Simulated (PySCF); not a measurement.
# C₂H₇AlOSi: core binding energies at several levels of theory

How much do the core binding energies of C₂H₇AlOSi (`[CH2]1C[SiH2][O][AlH]1`) depend on the level of theory, and what does each level cost?

The runs use PySCF 2.14.0, with density-fitted response routines of our own; the level of theory stands in each step. All values are computed, except where a source is named. Atoms count from 0, in the outputs and in this text.

### Step 1. The starting structure

12 atoms, charge 0, multiplicity 1; geometry from: GFN2-xTB. The atoms were then displaced at random by about 0.01 Å, so the start is not that level's minimum.

Bonds of the start (Å): C0–C1 1.52, C1–Si2 1.91, Si2–O3 1.64, O3–Al4 1.72, Al4–C0 2.02, C0–H5 1.11, C0–H6 1.10, C1–H7 1.09, C1–H8 1.09, Si2–H9 1.46, Si2–H10 1.48, Al4–H11 1.52.

### Step 2. Geometry optimisation at PBE0-D3(BJ)/def2-SVP

Job settings and geometry (Å):

```
{"job": {"xc": "PBE0", "basis": "def2-SVP", "d3": "d3bj", "grid": 1, "shake": 0.01, "kind": "geom"}, "charge": 0, "multiplicity": 1}
C     -1.304890     0.081600     0.028780
C     -0.312120    -1.047480    -0.174610
Si     1.439960    -0.444700     0.278780
O      1.358580     1.177440     0.039450
Al    -0.229240     1.768890    -0.274780
H     -2.233510    -0.069030    -0.567440
H     -1.647710     0.092520     1.075140
H     -0.281410    -1.318730    -1.233090
H     -0.615950    -1.927180     0.398600
H      2.482690    -0.922900    -0.625150
H      1.787180    -0.650930     1.704730
H     -0.403870     3.232210    -0.659430
```

Run with:

```
> OMP_NUM_THREADS=1 python probes_run.py task.json out
```

One launch serves the whole session: the jobs run in the order shown.

The program printed:

```text
step   0  E = -686.95754320  max force = 0.023053
step   1  E = -686.96299731  max force = 0.003659
step   2  E = -686.96329470  max force = 0.000825
step   3  E = -686.96333806  max force = 0.000526
step   4  E = -686.96336153  max force = 0.000501
step   5  E = -686.96337873  max force = 0.000358
step   6  E = -686.96338741  max force = 0.000322
optimisation converged
```

It took 37 s on 1 thread of Arm Neoverse V1, shared host; peak memory 0.47 GiB.

Relaxation path:

| step | energy from step 0 (eV) | largest force component (eV/Å) |
| --- | --- | --- |
| 0 | 0.0000 | 1.1854 |
| 1 | -0.1484 | 0.1882 |
| 2 | -0.1565 | 0.0424 |
| 3 | -0.1577 | 0.0270 |
| 4 | -0.1583 | 0.0258 |
| 5 | -0.1588 | 0.0184 |
| 6 | -0.1590 | 0.0166 |

Close pairs (by a distance rule), those that changed most:

| bond | before (Å) | after (Å) | change (Å) |
| --- | --- | --- | --- |
| Al4–H11 | 1.523 | 1.581 | +0.058 |
| C0–Al4 | 2.024 | 1.971 | -0.053 |
| Si2–H9 | 1.460 | 1.494 | +0.034 |
| Si2–O3 | 1.642 | 1.674 | +0.033 |
| C0–C1 | 1.517 | 1.550 | +0.032 |
| Si2–Al4 | 2.827 | 2.843 | +0.016 |
| Si2–H10 | 1.482 | 1.497 | +0.015 |
| C0–H5 | 1.114 | 1.102 | -0.012 |

The next job starts from the end point, and lists it.

| at the end point | value |
| --- | --- |
| point group (found at 0.08 Å tolerance) | C1 |
| rotational constants (GHz, main isotopes) | 4.647, 3.258, 2.035 |
| dipole moment (D) | 1.87 |

### Step 3. Core-electron binding energies: SCAN, X2C

Job settings and geometry (Å):

```
{"job": {"kind": "xps"}, "charge": 0, "multiplicity": 1}
C     -1.294767     0.143195    -0.065593
C     -0.296166    -1.030095    -0.231085
Si     1.436666    -0.481243     0.338349
O      1.394280     1.173651     0.087456
Al    -0.201531     1.777572    -0.204513
H     -2.158518     0.059738    -0.744962
H     -1.725328     0.137043     0.954680
H     -0.205473    -1.290991    -1.300780
H     -0.634196    -1.951202     0.273943
H      2.523973    -1.115964    -0.466192
H      1.673794    -0.777505     1.786819
H     -0.473992     3.317476    -0.435237
```

Method: delta-SCF UKS SCAN, pcX-2 on the ionised atom, pcseg-1 elsewhere, spin-free X2C.

The program printed:

```text
ground state, core basis on atom 0 (C), 144 functions
  cycle   1  E = -688.38195673  |g| = 9.12e-01
  cycle   2  E = -687.55981782  |g| = 2.08e+00
  cycle   3  E = -688.54111484  |g| = 3.06e-01
  cycle   4  E = -688.56029128  |g| = 1.34e-01
  cycle   5  E = -688.56500670  |g| = 2.55e-02
  cycle   6  E = -688.56521031  |g| = 5.18e-03
  cycle   7  E = -688.56521742  |g| = 1.77e-03
  cycle   8  E = -688.56521765  |g| = 7.22e-04
  cycle   9  E = -688.56521611  |g| = 1.07e-04
  E(ground) = -688.63525677 Eh
hole in C 1s of atom 0
  cycle   1  E = -677.33158998  |g| = 1.51e+00
  cycle   2  E = -676.58841471  |g| = 1.86e+00
  cycle   3  E = -677.85993055  |g| = 3.59e-01
  cycle   4  E = -677.87902732  |g| = 2.92e-01
  cycle   5  E = -677.91142165  |g| = 7.26e-02
  cycle   6  E = -677.91349252  |g| = 9.38e-03
  cycle   7  E = -677.91353484  |g| = 5.40e-03
  cycle   8  E = -677.91355275  |g| = 2.18e-03
  cycle   9  E = -677.91355630  |g| = 8.79e-04
  cycle  10  E = -677.91355643  |g| = 2.61e-04
  E(ion) = -677.98290019 Eh   <S^2> = 0.7694   hole on atom = 1.000   binding energy = 289.865 eV
ground state, core basis on atom 1 (C), 144 functions
  cycle   1  E = -688.56482462  |g| = 5.74e-02
  cycle   2  E = -688.56478421  |g| = 1.98e-02
  cycle   3  E = -688.56476363  |g| = 2.18e-02
  cycle   4  E = -688.56488290  |g| = 2.08e-03
  cycle   5  E = -688.56488421  |g| = 6.54e-04
  cycle   6  E = -688.56488216  |g| = 8.42e-05
  E(ground) = -688.63486939 Eh
hole in C 1s of atom 1
  cycle   1  E = -677.32513125  |g| = 1.51e+00
  cycle   2  E = -676.51997169  |g| = 1.91e+00
  cycle   3  E = -677.84399158  |g| = 3.81e-01
  cycle   4  E = -677.86520299  |g| = 3.15e-01
  cycle   5  E = -677.90239420  |g| = 7.27e-02
  cycle   6  E = -677.90445848  |g| = 1.05e-02
  cycle   7  E = -677.90450747  |g| = 6.07e-03
  cycle   8  E = -677.90452957  |g| = 2.28e-03
  cycle   9  E = -677.90453309  |g| = 9.87e-04
  cycle  10  E = -677.90453302  |g| = 3.11e-04
  E(ion) = -677.97410159 Eh   <S^2> = 0.7697   hole on atom = 1.000   binding energy = 290.094 eV
ground state, core basis on atom 2 (Si), 155 functions
  cycle   1  E = -688.66454875  |g| = 2.88e-01
  cycle   2  E = -688.66462119  |g| = 4.34e-02
  cycle   3  E = -688.66459808  |g| = 3.51e-02
  cycle   4  E = -688.66482034  |g| = 9.26e-03
  cycle   5  E = -688.66483833  |g| = 2.53e-03
  cycle   6  E = -688.66483976  |g| = 4.46e-04
  E(ground) = -688.69375143 Eh
hole in Si 1s of atom 2
  cycle   1  E = -619.73358563  |g| = 4.35e+00
  cycle   2  E = -619.23642959  |g| = 2.36e+00
  cycle   3  E = -620.16477443  |g| = 9.58e-01
  cycle   4  E = -620.76047010  |g| = 2.35e-01
  cycle   5  E = -620.77369117  |g| = 1.85e-01
  cycle   6  E = -620.78879470  |g| = 6.07e-02
  cycle   7  E = -620.78997719  |g| = 2.63e-02
  cycle   8  E = -620.79031684  |g| = 5.26e-03
  cycle   9  E = -620.79033275  |g| = 1.34e-03
  cycle  10  E = -620.79033422  |g| = 5.44e-04
  cycle  11  E = -620.79033409  |g| = 1.80e-04
  E(ion) = -620.82784127 Eh   <S^2> = 0.7522   hole on atom = 1.000   binding energy = 1846.725 eV
hole in Si 2p of atom 2
  cycle   1  E = -684.39462706  |g| = 1.24e+00
  cycle   2  E = -684.14288248  |g| = 1.20e+00
  cycle   3  E = -684.66262162  |g| = 3.14e-01
  cycle   4  E = -684.70700677  |g| = 1.66e-01
  cycle   5  E = -684.71548711  |g| = 7.41e-02
  cycle   6  E = -684.71781382  |g| = 1.97e-02
  cycle   7  E = -684.71800631  |g| = 7.64e-03
  cycle   8  E = -684.71803244  |g| = 4.20e-03
  cycle   9  E = -684.71803937  |g| = 1.88e-03
  cycle  10  E = -684.71803915  |g| = 3.69e-04
  E(ion) = -684.75882685 Eh   <S^2> = 0.7515   hole on atom = 1.002   binding energy = 107.075 eV
  2p3/2 = 106.832 eV   2p1/2 = 107.457 eV
ground state, core basis on atom 3 (O), 144 functions
  cycle   1  E = -688.59670029  |g| = 1.14e-01
  cycle   2  E = -688.59342462  |g| = 1.50e-01
  cycle   3  E = -688.59705613  |g| = 5.73e-02
  cycle   4  E = -688.59763166  |g| = 7.73e-03
  cycle   5  E = -688.59764855  |g| = 1.35e-03
  cycle   6  E = -688.59764853  |g| = 4.60e-04
  E(ground) = -688.66509671 Eh
hole in O 1s of atom 3
  cycle   1  E = -668.02026749  |g| = 2.23e+00
  cycle   2  E = -667.58627903  |g| = 2.20e+00
  cycle   3  E = -668.82052594  |g| = 3.73e-01
  cycle   4  E = -668.85200212  |g| = 1.39e-01
  cycle   5  E = -668.86142002  |g| = 5.73e-02
  cycle   6  E = -668.86327602  |g| = 9.77e-03
  cycle   7  E = -668.86332461  |g| = 3.16e-03
  cycle   8  E = -668.86333116  |g| = 1.24e-03
  cycle   9  E = -668.86333140  |g| = 5.78e-04
  cycle  10  E = -668.86333025  |g| = 1.15e-04
  E(ion) = -668.93102324 Eh   <S^2> = 0.7627   hole on atom = 1.000   binding energy = 536.991 eV
ground state, core basis on atom 4 (Al), 155 functions
  cycle   1  E = -688.63593410  |g| = 2.65e-01
  cycle   2  E = -688.62824725  |g| = 2.31e-01
  cycle   3  E = -688.63240425  |g| = 1.72e-01
  cycle   4  E = -688.63830465  |g| = 1.62e-02
  cycle   5  E = -688.63834315  |g| = 3.43e-03
  cycle   6  E = -688.63834942  |g| = 9.51e-04
  cycle   7  E = -688.63834875  |g| = 2.09e-04
  E(ground) = -688.67198596 Eh
hole in Al 1s of atom 4
  cycle   1  E = -630.05278321  |g| = 3.97e+00
  cycle   2  E = -629.08447682  |g| = 2.28e+00
  cycle   3  E = -628.02575095  |g| = 1.49e+00
  cycle   4  E = -630.96303723  |g| = 3.35e-01
  cycle   5  E = -631.02338673  |g| = 2.07e-01
  cycle   6  E = -631.03831209  |g| = 1.48e-01
  cycle   7  E = -631.04700373  |g| = 4.44e-02
  cycle   8  E = -631.04780305  |g| = 9.72e-03
  cycle   9  E = -631.04786039  |g| = 3.02e-03
  cycle  10  E = -631.04786441  |g| = 7.34e-04
  cycle  11  E = -631.04786400  |g| = 4.00e-04
  E(ion) = -631.08491788 Eh   <S^2> = 0.7521   hole on atom = 1.000   binding energy = 1567.024 eV
hole in Al 2p of atom 4
  cycle   1  E = -685.38690631  |g| = 1.07e+00
  cycle   2  E = -684.45811426  |g| = 1.32e+00
  cycle   3  E = -685.52483207  |g| = 4.03e-01
  cycle   4  E = -685.65000907  |g| = 1.44e-01
  cycle   5  E = -685.64889863  |g| = 1.59e-01
  cycle   6  E = -685.65919180  |g| = 2.68e-02
  cycle   7  E = -685.65951396  |g| = 9.87e-03
  cycle   8  E = -685.65956390  |g| = 2.90e-03
  cycle   9  E = -685.65956791  |g| = 1.04e-03
  cycle  10  E = -685.65956880  |g| = 4.05e-04
  E(ion) = -685.69937017 Eh   <S^2> = 0.7534   hole on atom = 1.003   binding energy = 80.889 eV
  2p3/2 = 80.425 eV   2p1/2 = 80.994 eV
```

Wall time 50 s (1 thread of Arm Neoverse V1, shared host); peak memory 0.57 GiB.

Binding energies by hole, beside the orbital energy of the ground state; the difference holds orbital relaxation and, for a density functional, its self-interaction error:

| hole | stands for | environment | ΔSCF (eV; 2p as the shell's mean) | −ε (eV) | ⟨S²⟩ |
| --- | --- | --- | --- | --- | --- |
| C1s on C0 | C0 | sp3 CH2 bonded to Al | 289.87 | 273.3 | 0.769 |
| C1s on C1 | C1 | sp3 CH2 bonded to Si | 290.09 | 273.5 | 0.770 |
| Si1s on Si2 | Si2 | silicon bonded to C, O, 2 H, in a 5-membered ring | 1846.73 | 1793.5 | 0.752 |
| Si2p on Si2 | Si2 | silicon bonded to C, O, 2 H, in a 5-membered ring | 107.04 | 96.2 | 0.751 |
| O1s on O3 | O3 | oxygen bonded to Al, Si, in a 5-membered ring | 536.99 | 515.9 | 0.763 |
| Al1s on Al4 | Al4 | aluminium bonded to C, O, H, in a 5-membered ring | 1567.02 | 1518.1 | 0.752 |
| Al2p on Al4 | Al4 | aluminium bonded to C, O, H, in a 5-membered ring | 80.61 | 70.7 | 0.753 |

With the spin-orbit splitting: Si2 2p3/2 106.83, 2p1/2 107.46 eV; Al4 2p3/2 80.42, 2p1/2 80.99 eV. The table gives each 2p level as the mean over the whole 2p shell (two parts 2p3/2, one part 2p1/2), which differs a little from the single hole in the log.

### Step 4. X-ray photoelectron lines: B3LYP, X2C

The job, as its differences from that of step 3:

```diff
@@ -1,2 +1,2 @@
-{"job": {"kind": "xps"}, "charge": 0, "multiplicity": 1}
+{"job": {"kind": "xps", "xc": "B3LYP"}, "charge": 0, "multiplicity": 1}
 C     -1.294767     0.143195    -0.065593
```

With the program's defaults for keys left out, this is: delta-SCF UKS B3LYP, pcX-2 on the ionised atom, pcseg-1 elsewhere, spin-free X2C.

The program printed:

```text
ground state, core basis on atom 0 (C), 144 functions
  cycle   1  E = -688.53310445  |g| = 8.95e-01
  cycle   2  E = -687.94667599  |g| = 1.86e+00
  cycle   3  E = -688.69114474  |g| = 2.12e-01
  cycle   4  E = -688.69946950  |g| = 1.07e-01
  cycle   5  E = -688.70238942  |g| = 1.43e-02
  cycle   6  E = -688.70245132  |g| = 2.52e-03
  cycle   7  E = -688.70245241  |g| = 4.59e-04
  E(ground) = -688.70195155 Eh
hole in C 1s of atom 0
  cycle   1  E = -677.47291838  |g| = 1.52e+00
  cycle   2  E = -676.87204362  |g| = 1.80e+00
  cycle   3  E = -678.01369109  |g| = 2.84e-01
  cycle   4  E = -678.03361171  |g| = 1.86e-01
  cycle   5  E = -678.04632386  |g| = 4.28e-02
  cycle   6  E = -678.04706515  |g| = 5.90e-03
  cycle   7  E = -678.04708327  |g| = 2.80e-03
  cycle   8  E = -678.04708908  |g| = 9.05e-04
  cycle   9  E = -678.04708982  |g| = 2.80e-04
  E(ion) = -678.04658603 Eh   <S^2> = 0.7606   hole on atom = 1.000   binding energy = 289.947 eV
ground state, core basis on atom 1 (C), 144 functions
  cycle   1  E = -688.70229656  |g| = 4.25e-02
  cycle   2  E = -688.70227272  |g| = 1.79e-02
  cycle   3  E = -688.70229149  |g| = 1.51e-02
  cycle   4  E = -688.70234712  |g| = 1.26e-03
  cycle   5  E = -688.70234722  |g| = 4.37e-04
  E(ground) = -688.70166155 Eh
hole in C 1s of atom 1
  cycle   1  E = -677.46809699  |g| = 1.52e+00
  cycle   2  E = -676.83402547  |g| = 1.82e+00
  cycle   3  E = -678.00243160  |g| = 2.99e-01
  cycle   4  E = -678.02337165  |g| = 2.04e-01
  cycle   5  E = -678.03858422  |g| = 4.30e-02
  cycle   6  E = -678.03933593  |g| = 5.97e-03
  cycle   7  E = -678.03935519  |g| = 2.75e-03
  cycle   8  E = -678.03936041  |g| = 9.90e-04
  cycle   9  E = -678.03936107  |g| = 3.32e-04
  E(ion) = -678.03874524 Eh   <S^2> = 0.7605   hole on atom = 1.000   binding energy = 290.153 eV
ground state, core basis on atom 2 (Si), 155 functions
  cycle   1  E = -688.77520234  |g| = 1.67e-01
  cycle   2  E = -688.77533485  |g| = 4.24e-02
  cycle   3  E = -688.77542285  |g| = 2.45e-02
  cycle   4  E = -688.77551796  |g| = 8.90e-03
  cycle   5  E = -688.77553474  |g| = 1.56e-03
  cycle   6  E = -688.77553651  |g| = 3.69e-04
  E(ground) = -688.77508735 Eh
hole in Si 1s of atom 2
  cycle   1  E = -619.88355042  |g| = 4.39e+00
  cycle   2  E = -620.14290046  |g| = 2.05e+00
  cycle   3  E = -620.72577324  |g| = 6.89e-01
  cycle   4  E = -620.90568277  |g| = 3.60e-01
  cycle   5  E = -620.94899258  |g| = 1.38e-01
  cycle   6  E = -620.95734565  |g| = 2.04e-02
  cycle   7  E = -620.95751330  |g| = 1.02e-02
  cycle   8  E = -620.95757039  |g| = 1.02e-03
  cycle   9  E = -620.95757046  |g| = 1.83e-04
  E(ion) = -620.95708363 Eh   <S^2> = 0.7517   hole on atom = 1.000   binding energy = 1845.422 eV
hole in Si 2p of atom 2
  cycle   1  E = -684.51430634  |g| = 1.23e+00
  cycle   2  E = -684.49478465  |g| = 1.02e+00
  cycle   3  E = -684.81268129  |g| = 2.46e-01
  cycle   4  E = -684.83352195  |g| = 1.34e-01
  cycle   5  E = -684.83965743  |g| = 3.73e-02
  cycle   6  E = -684.84029166  |g| = 1.02e-02
  cycle   7  E = -684.84034836  |g| = 1.14e-03
  cycle   8  E = -684.84034942  |g| = 3.61e-04
  E(ion) = -684.83986586 Eh   <S^2> = 0.7519   hole on atom = 1.002   binding energy = 107.083 eV
  2p3/2 = 106.845 eV   2p1/2 = 107.465 eV
ground state, core basis on atom 3 (O), 144 functions
  cycle   1  E = -688.73331729  |g| = 7.39e-02
  cycle   2  E = -688.73274790  |g| = 6.97e-02
  cycle   3  E = -688.73335740  |g| = 4.03e-02
  cycle   4  E = -688.73363074  |g| = 4.52e-03
  cycle   5  E = -688.73363609  |g| = 7.42e-04
  cycle   6  E = -688.73363844  |g| = 2.06e-04
  E(ground) = -688.73316717 Eh
hole in O 1s of atom 3
  cycle   1  E = -668.17113175  |g| = 2.24e+00
  cycle   2  E = -667.83767943  |g| = 2.17e+00
  cycle   3  E = -668.98442536  |g| = 2.90e-01
  cycle   4  E = -669.00443851  |g| = 9.31e-02
  cycle   5  E = -669.00852868  |g| = 3.10e-02
  cycle   6  E = -669.00903928  |g| = 3.32e-03
  cycle   7  E = -669.00904277  |g| = 1.43e-03
  cycle   8  E = -669.00904341  |g| = 4.93e-04
  E(ion) = -669.00859589 Eh   <S^2> = 0.7571   hole on atom = 1.000   binding energy = 536.733 eV
ground state, core basis on atom 4 (Al), 155 functions
  cycle   1  E = -688.74778538  |g| = 1.51e-01
  cycle   2  E = -688.74597491  |g| = 1.23e-01
  cycle   3  E = -688.74735711  |g| = 8.25e-02
  cycle   4  E = -688.74864189  |g| = 8.84e-03
  cycle   5  E = -688.74865439  |g| = 1.25e-03
  cycle   6  E = -688.74865566  |g| = 2.65e-04
  E(ground) = -688.74838415 Eh
hole in Al 1s of atom 4
  cycle   1  E = -630.19023649  |g| = 4.02e+00
  cycle   2  E = -629.62182313  |g| = 2.20e+00
  cycle   3  E = -630.74318023  |g| = 7.92e-01
  cycle   4  E = -631.17401435  |g| = 2.54e-01
  cycle   5  E = -631.17770048  |g| = 2.44e-01
  cycle   6  E = -631.20124162  |g| = 2.54e-02
  cycle   7  E = -631.20153151  |g| = 8.94e-03
  cycle   8  E = -631.20157062  |g| = 2.96e-03
  cycle   9  E = -631.20157490  |g| = 5.33e-04
  cycle  10  E = -631.20157495  |g| = 2.31e-04
  E(ion) = -631.20135678 Eh   <S^2> = 0.7518   hole on atom = 1.000   binding energy = 1565.934 eV
hole in Al 2p of atom 4
  cycle   1  E = -685.50557462  |g| = 1.08e+00
  cycle   2  E = -685.40643777  |g| = 9.51e-01
  cycle   3  E = -685.72261689  |g| = 3.26e-01
  cycle   4  E = -685.76657751  |g| = 1.53e-01
  cycle   5  E = -685.77519165  |g| = 4.10e-02
  cycle   6  E = -685.77600837  |g| = 1.36e-02
  cycle   7  E = -685.77611239  |g| = 2.93e-03
  cycle   8  E = -685.77611829  |g| = 5.21e-04
  cycle   9  E = -685.77611708  |g| = 2.92e-04
  E(ion) = -685.77590534 Eh   <S^2> = 0.7525   hole on atom = 1.003   binding energy = 80.885 eV
  2p3/2 = 80.590 eV   2p1/2 = 81.049 eV
```

It took 58 s on 1 thread of Arm Neoverse V1, shared host; peak memory 0.64 GiB.

The holes in one table. −ε is the ground-state orbital energy:

| hole | stands for | environment | ΔSCF (eV; 2p as the shell's mean) | −ε (eV) | ⟨S²⟩ |
| --- | --- | --- | --- | --- | --- |
| C1s on C0 | C0 | sp3 CH2 bonded to Al | 289.95 | 276.7 | 0.761 |
| C1s on C1 | C1 | sp3 CH2 bonded to Si | 290.15 | 276.8 | 0.761 |
| Si1s on Si2 | Si2 | silicon bonded to C, O, 2 H, in a 5-membered ring | 1845.42 | 1803.0 | 0.752 |
| Si2p on Si2 | Si2 | silicon bonded to C, O, 2 H, in a 5-membered ring | 107.05 | 98.8 | 0.752 |
| O1s on O3 | O3 | oxygen bonded to Al, Si, in a 5-membered ring | 536.73 | 520.1 | 0.757 |
| Al1s on Al4 | Al4 | aluminium bonded to C, O, H, in a 5-membered ring | 1565.93 | 1527.3 | 0.752 |
| Al2p on Al4 | Al4 | aluminium bonded to C, O, H, in a 5-membered ring | 80.74 | 72.9 | 0.752 |

With the spin-orbit splitting: Si2 2p3/2 106.84, 2p1/2 107.46 eV; Al4 2p3/2 80.59, 2p1/2 81.05 eV. The table gives each 2p level as the mean over the whole 2p shell (two parts 2p3/2, one part 2p1/2), which differs a little from the single hole in the log.

(Continued in part 2 of 4.)
